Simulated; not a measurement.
**ZrCu: further runs on the relaxed cell**

Program: an electronic-structure code. Level of theory: DFT PBE, scalar-relativistic, plane waves, PAW. These are calculated values, not measurements.

### Step 1. Starting point

The structure is cubic, space group Pm-3m (No. 221). Conventional cell: a = 3.271 Å, b = 3.271 Å, c = 3.271 Å, α = 90.00°, β = 90.00°, γ = 90.00°. Zr (site symmetry m-3m) has 8 Cu at 2.83 Å as nearest neighbours. Cu (site symmetry m-3m) is surrounded by 8 Zr at 2.83 Å.

As a file:

```
CELL_PARAMETERS angstrom
3.27090 0.00000 0.00000
0.00000 3.27090 0.00000
0.00000 0.00000 3.27090
ATOMIC_POSITIONS crystal
Zr 0.50000 0.50000 0.50000
Cu 0.00000 0.00000 0.00000
```

It goes back to a database entry, which need not be the stable form.

It is the result of an earlier relaxation at this level (volume 17.50 Å³/atom; gap on the mesh: none (metal)).

### Step 2. Static run: bands, density of states and charges

File input.yaml:

```yaml
crystal:
  lattice:
    - [3.2709044991, 0.0, 0.0]
    - [0.0, 3.2709044991, 0.0]
    - [0.0, 0.0, 3.2709044991]
  atoms:
    - { symbol: Zr, position: [0.5, 0.5, 0.5] }
    - { symbol: Cu, position: [0.0, 0.0, 0.0] }
basis:
  ecutwfc: 420
kpoints:
  mp_grid: { grid: [14, 14, 14] }
  band_path:
    path:
      - [[0.0, 0.0, 0.0], [0.0, 0.5, 0.0], [0.5, 0.5, 0.0], [0.0, 0.0, 0.0], [0.5, 0.5, 0.5], [0.0, 0.5, 0.0]]
      - [[0.5, 0.5, 0.5], [0.5, 0.5, 0.0]]
    npoints: 14
hamiltonian:
  xc: pbe
scf:
  occupations: { method: gaussian, width: 0.1 }
  n_extra_bands: 6
output:
  forces: true
  stress: true
  eigenvalues: true
  populations: true
  dos: { projected: true, de: 0.02, nscf_kmesh: { grid: [21, 21, 21] } }
  bader: true
  write_density: true
  write_potential: true
  elf: true
  volumetric_format: npy
```

Launch:

```
$ dft run input.yaml --threads 1 --pin off --max-ram 2560MiB --backend cpu --events-out ev --progress --plain --runs-dir out
```

What time and memory should one allow on 1 thread of Intel Xeon at 2.50GHz (Skylake/Cascade Lake), shared host?

About 46 s, with a peak of 0.43 GiB.
